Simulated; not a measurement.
# MgWCl4O: a trial structure relaxed, part 2 of 4

Aim: relax MgWCl4O from this start, LiSiBO4 type (I-4, No. 82), and see where it ends.

DFT PBE, scalar-relativistic, plane waves, PAW.

## 4. The relaxation

The input, input.yaml:

```yaml
crystal:
  lattice:
    - [-3.1037283251, 3.1037283251, 5.0258611719]
    - [3.1037283251, -3.1037283251, 5.0258611719]
    - [3.1037283251, 3.1037283251, -5.0258611719]
  atoms:
    - { symbol: Mg, position: [0.0, 0.0, 0.0] }
    - { symbol: W, position: [0.5, 0.5, 0.0], spin: 2.06 }
    - { symbol: Cl, position: [0.2763605508, 0.3911322148, 0.5025652422] }
    - { symbol: Cl, position: [0.6088677852, 0.1114330274, 0.885228336] }
    - { symbol: Cl, position: [0.8885669726, 0.7737953086, 0.4974347578] }
    - { symbol: Cl, position: [0.2262046914, 0.7236394492, 0.114771664] }
    - { symbol: O, position: [0.75, 0.25, 0.5], spin: 1.63 }
basis:
  ecutwfc: 420
kpoints:
  mp_grid: { grid: [8, 8, 8] }
hamiltonian:
  xc: pbe
scf:
  occupations: { method: gaussian, width: 0.1 }
output:
  forces: true
  stress: true
  eigenvalues: true
  populations: true
magnetization:
  spin_polarized: true
relax:
  adjacent_minimum: "off"
  f_tol: 0.01
  max_steps: 80
  cell: { stress_tol: 0.05 }
```

The run is started by

```
$ dft run input.yaml --threads 1 --pin off --max-ram 2560MiB --backend cpu --events-out ev --progress --plain --runs-dir out
```

What it wrote:

```text
Warning: RAYON_NUM_THREADS=1 ignored (pool sized by the plan → 1); use --threads N
Engine: dft, x86_64-unknown-linux-gnu
Pseudopotentials: kind: paw
Pseudopotential: Mg, paw, valence charge 10, recommended cutoff 420 eV (normal), Mg.paw
Pseudopotential: W, paw, valence charge 14, recommended cutoff 420 eV (normal), W.paw
Pseudopotential: Cl, paw, valence charge 7, recommended cutoff 420 eV (normal), Cl.paw
Pseudopotential: O, paw, valence charge 6, recommended cutoff 420 eV (normal), O.paw
Functional definition: PBE
  parameter kappa = 0.804
  parameter beta = 0.06672455060314922
  exchange = pbe_x(kappa = kappa, mu = beta*pi^2/3)
  correlation = pbe_c(beta = beta)
Crystal: 7 atoms, lattice volume = 193.659 Å³
Basis set: ecut = 420 eV, 3817 PW (Γ), exchange–correlation on 90×90×90 points (8 copies of the dense FFT grid, shifted against one another)
Bands: 38, of which v1, the nominal top of the filled ones, is band 29 counted from 1 (28 counted from 0)
Symmetry: 4 space group operations
Space group: I-4 (ITA 82), of the structure as read, at distance tolerance 5.8e-5 Å
Magnetic group: BNS 82.39 (UNI 699), of the structure as read, at distance tolerance 5.8e-5 Å
k-points: 78 of 512 (time reversal used)
Non-local potential: Mg, projectors of the file, l = 0: 3, l = 1: 2, l = 2: 1
Non-local potential: W, projectors of the file, l = 0: 3, l = 1: 2, l = 2: 2, l = 3: 1
Non-local potential: Cl, projectors of the file, l = 0: 2, l = 1: 2, l = 2: 2
Non-local potential: O, projectors of the file, l = 0: 2, l = 1: 2, l = 2: 1
PAW form: soft (Blöchl's): semilocal exchange-correlation on the pseudo side does not see the compensation charge
PAW one-centre angular grid: Mg, 110 points (default); XC on 64 Gauss nodes
PAW one-centre angular grid: W, 590 points (default); XC on 64 Gauss nodes
PAW one-centre angular grid: Cl, 110 points (default); XC on 64 Gauss nodes
PAW one-centre angular grid: O, 110 points (default); XC on 64 Gauss nodes
Starting moments: Σ|m| = 3.69 μB on 2 of 7 sites
Initial wavefunctions: pseudopotential atomic-orbital guess
Functional: x = pbe(κ = 0.804, μ = 0.2195149727645171), c = pbe(β = 0.06672455060314922)
SCF iter   1: F=—  HF=-17192.572461 eV  |F-HF|=—  |Δ(HF+E_count)|=         —  Δρ=2.49e-2 (↑2.23e-2 ↓2.49e-2)  dr2=3.82e0  dr2_m=1.67e-1  M=4.459 μB ∫|m|=4.489 μB  β_m=0.30  ethr=3.10e-3  ⟨swp⟩=7.3  Hψ=26821  notcnv=0
Mixer restart at iter 1: flushing history
preconditioner: auto → Kerker (q_TF=auto, 2.232 Å⁻¹)  [metal: Δε(μ)=0.002 eV  Ē_g=9.811 eV  σ=0.100 eV  W_gap=0.01  n_scr=34 (ndim 8)  ℏωp=17.3 eV  f_vac=0.092  D(μ)=13.19/eV (n_scr^D=144)]
spin=Collinear: Kerker preconditioning applied to the charge; magnetization (m = ρ↑ − ρ↓) channel mixes plain (no charge-response kernel on spin).
SCF iter   2: F=—  HF=-17192.176990 eV  |F-HF|=—  |Δ(HF+E_count)|=   3.95e-1  Δρ=1.54e-2 (↑1.49e-2 ↓1.54e-2)  dr2=1.46e0  dr2_m=1.21e-1  M=4.521 μB ∫|m|=4.558 μB  β_m=0.51  ethr=3.10e-3  ⟨swp⟩=2.1  Hψ=10584  notcnv=0  defer=380
SCF iter   3: F=—  HF=-17192.183769 eV  |F-HF|=—  |Δ(HF+E_count)|=   6.78e-3  Δρ=1.52e-2 (↑6.36e-3 ↓1.52e-2)  dr2=3.37e-1  dr2_m=1.28e-1  M=4.672 μB ∫|m|=4.738 μB  β_m=0.75  ethr=2.52e-3  ⟨swp⟩=3.2  Hψ=10228  notcnv=0  defer=381
SCF iter   4: F=—  HF=-17192.512411 eV  |F-HF|=—  |Δ(HF+E_count)|=   3.29e-1  Δρ=6.41e-3 (↑2.78e-3 ↓6.41e-3)  dr2=1.13e-1  dr2_m=2.71e-2  M=4.695 μB ∫|m|=4.793 μB  β_m=0.88  ethr=5.81e-4  ⟨swp⟩=2.0  Hψ=11127  notcnv=0  defer=423
SCF iter   5: F=—  HF=-17192.558834 eV  |F-HF|=—  |Δ(HF+E_count)|=         —  Δρ=1.71e-3 (↑1.71e-3 ↓1.40e-3)  dr2=1.87e-2  dr2_m=1.39e-3  M=4.774 μB ∫|m|=4.889 μB  β_m=0.88  ethr=1.95e-4  ⟨swp⟩=2.0  Hψ=10504  notcnv=0  defer=422
Mixer restart at iter 5: flushing history
SCF iter   6: F=—  HF=-17192.570477 eV  |F-HF|=—  |Δ(HF+E_count)|=   1.16e-2  Δρ=1.22e-3 (↑1.14e-3 ↓1.22e-3)  dr2=9.86e-3  dr2_m=1.51e-3  M=4.842 μB ∫|m|=4.958 μB  β_m=0.94  ethr=3.22e-5  ⟨swp⟩=2.1  Hψ=10045  notcnv=0  defer=422
SCF iter   7: F=—  HF=-17192.574142 eV  |F-HF|=—  |Δ(HF+E_count)|=   3.66e-3  Δρ=5.83e-4 (↑5.83e-4 ↓4.91e-4)  dr2=4.09e-3  dr2_m=2.19e-4  M=4.859 μB ∫|m|=4.978 μB  β_m=0.97  ethr=1.70e-5  ⟨swp⟩=2.1  Hψ=8249  notcnv=0  defer=429
SCF iter   8: F=—  HF=-17192.575350 eV  |F-HF|=—  |Δ(HF+E_count)|=   1.21e-3  Δρ=6.03e-4 (↑3.78e-4 ↓6.03e-4)  dr2=1.20e-3  dr2_m=2.92e-4  M=4.831 μB ∫|m|=4.954 μB  β_m=0.98  ethr=7.05e-6  ⟨swp⟩=2.4  Hψ=9855  notcnv=0  defer=429
SCF iter   9: F=—  HF=-17192.575913 eV  |F-HF|=—  |Δ(HF+E_count)|=   5.63e-4  Δρ=2.72e-4 (↑2.67e-4 ↓2.72e-4)  dr2=5.28e-4  dr2_m=7.98e-5  M=4.825 μB ∫|m|=4.946 μB  β_m=0.99  ethr=2.06e-6  ⟨swp⟩=2.0  Hψ=10497  notcnv=0  defer=429
SCF iter  10: F=—  HF=-17192.576097 eV  |F-HF|=—  |Δ(HF+E_count)|=   1.84e-4  Δρ=7.25e-5 (↑4.31e-5 ↓7.25e-5)  dr2=4.20e-5  dr2_m=2.40e-6  M=4.833 μB ∫|m|=4.954 μB  β_m=1.00  ethr=9.11e-7  ⟨swp⟩=2.0  Hψ=8457  notcnv=0  defer=429
SCF iter  11: F=—  HF=-17192.576128 eV  |F-HF|=—  |Δ(HF+E_count)|=   3.15e-5  Δρ=4.66e-5 (↑2.52e-5 ↓4.66e-5)  dr2=1.09e-5  dr2_m=5.46e-7  M=4.832 μB ∫|m|=4.953 μB  β_m=1.00  ethr=7.23e-8  ⟨swp⟩=2.0  Hψ=8960  notcnv=0  defer=429
SCF iter  12: F=—  HF=-17192.576132 eV  |F-HF|=—  |Δ(HF+E_count)|=   3.50e-6  Δρ=1.46e-5 (↑1.46e-5 ↓1.33e-5)  dr2=1.26e-6  dr2_m=1.81e-8  M=4.833 μB ∫|m|=4.954 μB  β_m=0.93  ethr=1.87e-8  ⟨swp⟩=2.0  Hψ=8877  notcnv=0  defer=429
SCF iter  13: F=—  HF=-17194.130916 eV  |F-HF|=—  |Δ(HF+E_count)|=         —  Δρ=6.32e-2 (↑6.32e-2 ↓6.15e-2)  dr2=1.10e0  dr2_m=6.01e0  M=2.000 μB ∫|m|=4.764 μB  β_m=1.00  ethr=2.17e-9  ⟨swp⟩=2.0  Hψ=8776  notcnv=0  defer=429
Mixer restart at iter 13: flushing history
SCF iter  14: F=—  HF=-17192.697286 eV  |F-HF|=—  |Δ(HF+E_count)|=    1.43e0  Δρ=1.21e-2 (↑1.21e-2 ↓1.15e-2)  dr2=1.32e-1  dr2_m=2.20e-1  M=2.000 μB ∫|m|=5.155 μB  β_m=0.93  ethr=8.62e-5  ⟨swp⟩=3.5  Hψ=11202  notcnv=0  defer=429
SCF iter  15: F=—  HF=-17192.675003 eV  |F-HF|=—  |Δ(HF+E_count)|=   2.23e-2  Δρ=4.31e-3 (↑4.31e-3 ↓3.44e-3)  dr2=6.42e-2  dr2_m=2.18e-2  M=2.000 μB ∫|m|=5.255 μB  β_m=0.96  ethr=8.62e-5  ⟨swp⟩=2.0  Hψ=10690  notcnv=0  defer=415
SCF iter  16: F=—  HF=-17192.655977 eV  |F-HF|=—  |Δ(HF+E_count)|=   1.90e-2  Δρ=2.32e-3 (↑2.32e-3 ↓1.44e-3)  dr2=1.97e-2  dr2_m=1.37e-3  M=2.000 μB ∫|m|=5.187 μB  β_m=0.94  ethr=8.62e-5  ⟨swp⟩=2.0  Hψ=7894  notcnv=0  defer=415
SCF iter  17: F=—  HF=-17192.670483 eV  |F-HF|=—  |Δ(HF+E_count)|=   1.45e-2  Δρ=1.70e-3 (↑1.70e-3 ↓8.26e-4)  dr2=6.12e-3  dr2_m=2.15e-3  M=2.000 μB ∫|m|=5.143 μB  β_m=0.97  ethr=3.40e-5  ⟨swp⟩=2.0  Hψ=10218  notcnv=0  defer=411
SCF iter  18: F=—  HF=-17192.671940 eV  |F-HF|=—  |Δ(HF+E_count)|=   1.46e-3  Δρ=4.49e-4 (↑4.49e-4 ↓2.54e-4)  dr2=1.56e-3  dr2_m=4.28e-5  M=2.000 μB ∫|m|=5.137 μB  β_m=0.98  ethr=1.06e-5  ⟨swp⟩=2.0  Hψ=8949  notcnv=0  defer=411
SCF iter  19: F=—  HF=-17192.672341 eV  |F-HF|=—  |Δ(HF+E_count)|=   4.02e-4  Δρ=4.38e-4 (↑4.38e-4 ↓1.04e-4)  dr2=8.54e-4  dr2_m=7.06e-5  M=2.000 μB ∫|m|=5.153 μB  β_m=0.99  ethr=2.68e-6  ⟨swp⟩=2.0  Hψ=8902  notcnv=0  defer=411
SCF iter  20: F=—  HF=-17192.672503 eV  |F-HF|=—  |Δ(HF+E_count)|=   1.62e-4  Δρ=1.10e-4 (↑1.10e-4 ↓5.57e-5)  dr2=1.01e-4  dr2_m=3.78e-6  M=2.000 μB ∫|m|=5.148 μB  β_m=1.00  ethr=1.47e-6  ⟨swp⟩=2.0  Hψ=6814  notcnv=0  defer=411
SCF iter  21: F=—  HF=-17192.672541 eV  |F-HF|=—  |Δ(HF+E_count)|=   3.79e-5  Δρ=2.16e-5 (↑2.16e-5 ↓1.46e-5)  dr2=7.18e-6  dr2_m=7.89e-8  M=2.000 μB ∫|m|=5.146 μB  β_m=1.00  ethr=1.75e-7  ⟨swp⟩=2.0  Hψ=8622  notcnv=0  defer=411
SCF iter  22: F=—  HF=-17192.672545 eV  |F-HF|=—  |Δ(HF+E_count)|=   3.52e-6  Δρ=2.04e-5 (↑2.04e-5 ↓5.59e-6)  dr2=2.10e-6  dr2_m=1.53e-7  M=2.000 μB ∫|m|=5.147 μB  β_m=1.00  ethr=1.24e-8  ⟨swp⟩=2.0  Hψ=8162  notcnv=0  defer=411
SCF iter  23: F=—  HF=-17192.672545 eV  |F-HF|=—  |Δ(HF+E_count)|=   5.07e-7  Δρ=3.56e-6 (↑3.56e-6 ↓1.72e-6)  dr2=8.68e-8  dr2_m=4.85e-9  M=2.000 μB ∫|m|=5.146 μB  β_m=1.00  ethr=3.62e-9  ⟨swp⟩=2.3  Hψ=8094  notcnv=0  defer=411
SCF iter  24: F=-17192.672545 eV  HF=-17192.672545 eV  |F-HF|=2.27e-8  |Δ(HF+E_count)|=   6.15e-8  Δρ=2.59e-6 (↑2.59e-6 ↓6.27e-7)  dr2=3.78e-8  dr2_m=2.61e-9  M=2.000 μB ∫|m|=5.146 μB  ethr=1.50e-10  ⟨swp⟩=10.7  Hψ=26866  notcnv=0
SCF 1 converged in 24 iterations: F = -17192.672545 eV  dr2 = 3.78e-8
relax step   1: F+E_penalty+E_count = -17192.67254512 eV  Δ(F+E_penalty+E_count) = +0.000e0 eV  max|allowed force component| = 4.417e-2 eV/Å  Δτ_max = 0.0000 Å  P = -0.361 GPa  Ω = 193.659 Å³  (24 SCF iters, dr2 threshold 1.00e-7 eV, accepted)
[... from here on, the SCF cycles and remarks between the steps are left out ...]
relax step   2: F+E_penalty+E_count = -17192.68480089 eV  Δ(F+E_penalty+E_count) = -1.226e-2 eV  max|allowed force component| = 3.651e-2 eV/Å  Δτ_max = 0.0311 Å  P = -0.207 GPa  Ω = 190.729 Å³  energy of the carried Pulay correction = +1.358e-3 eV  (10 SCF iters, dr2 threshold 6.01e-7 eV, accepted)
relax step   3: F+E_penalty+E_count = -17192.69622630 eV  Δ(F+E_penalty+E_count) = -1.143e-2 eV  max|allowed force component| = 5.119e-2 eV/Å  Δτ_max = 0.1149 Å  P = -0.215 GPa  Ω = 183.491 Å³  energy of the carried Pulay correction = +4.803e-3 eV  (11 SCF iters, dr2 threshold 1.91e-7 eV, accepted)
relax step   4: F+E_penalty+E_count = -17192.69938115 eV  Δ(F+E_penalty+E_count) = -3.155e-3 eV  max|allowed force component| = 1.569e-2 eV/Å  Δτ_max = 0.0444 Å  P = +0.015 GPa  Ω = 183.611 Å³  energy of the carried Pulay correction = +4.745e-3 eV  (10 SCF iters, dr2 threshold 1.89e-7 eV, accepted)
relax step   5: F+E_penalty+E_count = -17192.69925595 eV  Δ(F+E_penalty+E_count) = +1.252e-4 eV  max|allowed force component| = 1.041e-2 eV/Å  Δτ_max = 0.0155 Å  P = +0.016 GPa  Ω = 184.544 Å³  energy of the carried Pulay correction = +4.294e-3 eV  (10 SCF iters, dr2 threshold 1.54e-8 eV, accepted)
relax step   6: F+E_penalty+E_count = -17192.69956967 eV  Δ(F+E_penalty+E_count) = -3.137e-4 eV  max|allowed force component| = 4.645e-4 eV/Å  Δτ_max = 0.0056 Å  P = -0.002 GPa  Ω = 184.148 Å³  energy of the carried Pulay correction = +4.485e-3 eV  (9 SCF iters, dr2 threshold 6.78e-9 eV, accepted)
relax step   7: F+E_penalty+E_count = -17192.69605695 eV  Δ(F+E_penalty+E_count) = +3.513e-3 eV  max|allowed force component| = 4.474e-4 eV/Å  Δτ_max = 0.0000 Å  P = -0.035 GPa  Ω = 184.148 Å³  stress off target by 4.08e-2 GPa  SCF on the basis re-selected at this cell (its energy is not comparable with the rows above)  (19 SCF iters)
basis re-selected at this cell: Δ(F+E_penalty+E_count) = +3.513e-3 eV, ΔP = -0.033 GPa vs the last step (what re-selecting the basis moved, of the pressure what is left beyond the Pulay correction that the steps carried, after the strain that the cell walked since its last selection, with what the two solves' SCF thresholds leave and, on support functions, any second-order correction that the steps lacked; it is no measure of the basis error at this ecutwfc). This SCF's stress stands 4.08e-2 GPa from its target on what of the cell is left free (relax.cell.stress_tol is 5.00e-2 GPa) and its largest allowed force component is 4.47e-4 eV/Å (relax.f_tol is 1.00e-2 eV/Å): within both
SCF converged after 19 iterations
Magnetization: 2.0000 μB (30.0000 up, 28.0000 down)
Absolute magnetization: 5.0630 μB (∫|ρ↑−ρ↓|, with the PAW one-centre terms)
Spin contamination: 1.4572 ħ² per cell (⟨S²⟩ above its minimum at these occupations)
Per-site moments (μB) at R_I (Å): [(0.034541116358072166, 0.9904641362936044), (1.8527577836864837, 0.982795734196768), (0.0280901178528754, 0.982795734196768), (0.028090117852875535, 0.9827957341967685), (0.028090117852875216, 0.9827957341967685), (0.028090117852875657, 0.9827957341967686), (-1.4209651004732688, 1.2568793457170384)]
Free energy (F): -17192.696057 eV
Harris-Foulkes:  -17192.696057 eV  (|F-HF|=3.64e-12)
Internal energy: -17192.686968 eV  (E = F + TS)
E sigma→0 (E₀):  -17192.691512 eV
Entropy (-TS):   -0.009089 eV (-1.298 meV/atom)
Fermi energy:    4.183360 eV
--- Per-component energies (eV) ---
  E_band       = -844.398490
  E_kinetic    = 1336.945680
  E_local      = -4936.523694  (includes V_loc(G=0)·N_el)
  E_nonlocal   = 262.887952
  E_hartree    = 1759.897084
  E_xc         = -791.623300
  E_vxc        = -849.392021  (∫ρ·V_xc dr)
  E_paw        = -11651.171110  (= ΣΔE_a)
  E_vpaw       = -178.113114  (= ΣTr[D̂ρ^β])
  E_aug_tail   = 0.002557  (compensation charges beyond the density's cutoff)
  E_ewald      = -3173.102137
  E_smearing   = -0.009089  (= −TS)
  E_closure    = 0.000000  (closes the sum)
  Σ components = -17192.696057   (vs F -17192.696057, Δ=0.00e0)
--- Forces (eV/Å), atoms counted from 1 ---
  atom   1  Mg     0.00000000    -0.00000000    -0.00000000
  atom   2  W      0.00000000    -0.00000000    -0.00000000
  atom   3  Cl     0.00016764    -0.00007853     0.00044745
  atom   4  Cl    -0.00007853    -0.00016764    -0.00044745
  atom   5  Cl    -0.00016764     0.00007853     0.00044745
  atom   6  Cl     0.00007853     0.00016764    -0.00044745
  atom   7  O      0.00000000     0.00000000     0.00000000
  max |Σ_I F_I| component: 8.84e-17 eV/Å
--- Stress (GPa, compression-positive) ---
       -0.040770      -0.000001       0.000000
        0.000001      -0.040770       0.000000
        0.000000       0.000000      -0.022176
  P = ⅓ Tr σ = -0.0346 GPa (-0.346 kbar)
--- Band table (eV; the first three rows and the last of 156) ---
  k-point 0 ↑: bands = ["-72.9396", "-70.8765", "-39.7513", "-39.6690", "-39.6690", "-35.3935", "-35.3935", "-35.2669", "-12.6014", "-12.0317", "-11.9798", "-11.9798", "-10.5551", "-2.6516", "-1.8061", "-1.6162", "-1.6162", "-1.3908", "-1.1324", "-0.1239", "-0.1239", "-0.0044", "0.2884", "0.4472", "0.4472", "3.0951", "3.5430", "3.8895", "4.1781", "4.1781", "4.3894", "4.3894", "5.2383", "5.8413", "8.3501", "9.6364", "9.7650", "10.0354"]
[... 3 lines left out ...]
--- Relaxed structure (6 steps of the walk, 6 accepted, 1 SCFs on fresh bases) ---
  F+E_penalty+E_count = -17192.69605695 eV   max|allowed force component| = 4.474e-4 eV/Å   (the final SCF, on the basis selected at the relaxed cell)
  cell:  # Å, volume = 184.1479 Å³
    - [-3.054384289184953, 3.054384289184953, 4.934686055738771]
    - [3.054384289184953, -3.054384289184953, 4.934686055738771]
    - [3.054384289184953, 3.054384289184953, -4.934686055738771]
  atoms:
    - { symbol: Mg, position: [2.1190757443903828e-19, 2.2188821761506727e-19, -9.980643176028021e-21] }
    - { symbol: W, position: [0.5000000000000001, 0.5000000000000001, -9.980643176027964e-21] }
    - { symbol: Cl, position: [0.29048881085204165, 0.3977798037252249, 0.5023830541433385] }
    - { symbol: Cl, position: [0.602220196274775, 0.10460325041811352, 0.8927090071268164] }
    - { symbol: Cl, position: [0.8953967495818866, 0.7881057567087034, 0.4976169458566616] }
    - { symbol: Cl, position: [0.21189424329129686, 0.7095111891479586, 0.10729099287318322] }
    - { symbol: O, position: [0.75, 0.2500000000000001, 0.49999999999999994] }
--- Löwdin populations: 7 sites ---
  site symbol       q [e]    m [muB]
     0     Mg      8.4702     0.0445
     1      W     13.1269     3.1132
     2     Cl      7.3949     0.0402
     3     Cl      7.3949     0.0402
     4     Cl      7.3949     0.0402
     5     Cl      7.3949     0.0402
     6      O      6.4651    -1.4719
  spilling = 0.006178 (of n_electrons = 58.000000)
```

It took 17 min on 1 thread of Intel Xeon Platinum 8259CL at 2.50GHz (Skylake/Cascade Lake), shared host; peak memory 1.4 GiB.

Relaxation path:

```csv
step,E - E(step 1) (eV/cell),largest force component (eV/Å),pressure (GPa),volume (Å³)
1,0.0000,0.0442,-0.36,193.66
2,-0.0123,0.0365,-0.21,190.73
3,-0.0237,0.0512,-0.22,183.49
4,-0.0268,0.0157,0.01,183.61
5,-0.0267,0.0104,0.02,184.54
6,-0.0270,0.0005,0.00,184.15
7,-0.0235,0.0004,-0.03,184.15
```

Step 1 is the start. Step 7 repeats the geometry before it on a plane-wave basis chosen anew for that cell, so its energy need not be comparable with the rows above.

Lengths and angles in the start's conventional setting:

|  | before | after | change |
| --- | --- | --- | --- |
| a (Å) | 6.207 | 6.109 | -1.6 % |
| b (Å) | 6.207 | 6.109 | -1.6 % |
| c (Å) | 10.052 | 9.869 | -1.8 % |
| volume (Å³/atom) | 27.67 | 26.31 | -4.9 % |
| shortest distance (Å) | 2.389 | 2.383 | -0.3 % |
| space group (0.01 Å) | I-4 | I-4 | same |

Forces and stress were held to the start's 4 operations: a distortion of lower symmetry was not tested.

Per atom:

| atom | moment in the atom's sphere (μB) | Löwdin electrons |
| --- | --- | --- |
| Mg1 | 0.03 | 8.47 |
| W2 | 1.85 | 13.13 |
| Cl3 | 0.03 | 7.39 |
| Cl4 | 0.03 | 7.39 |
| Cl5 | 0.03 | 7.39 |
| Cl6 | 0.03 | 7.39 |
| O7 | -1.42 | 6.46 |

The Löwdin counts miss 0.36 of the 58 electrons, which the atomic orbitals do not span, so they are no charges.

[end of part 2 of 4]
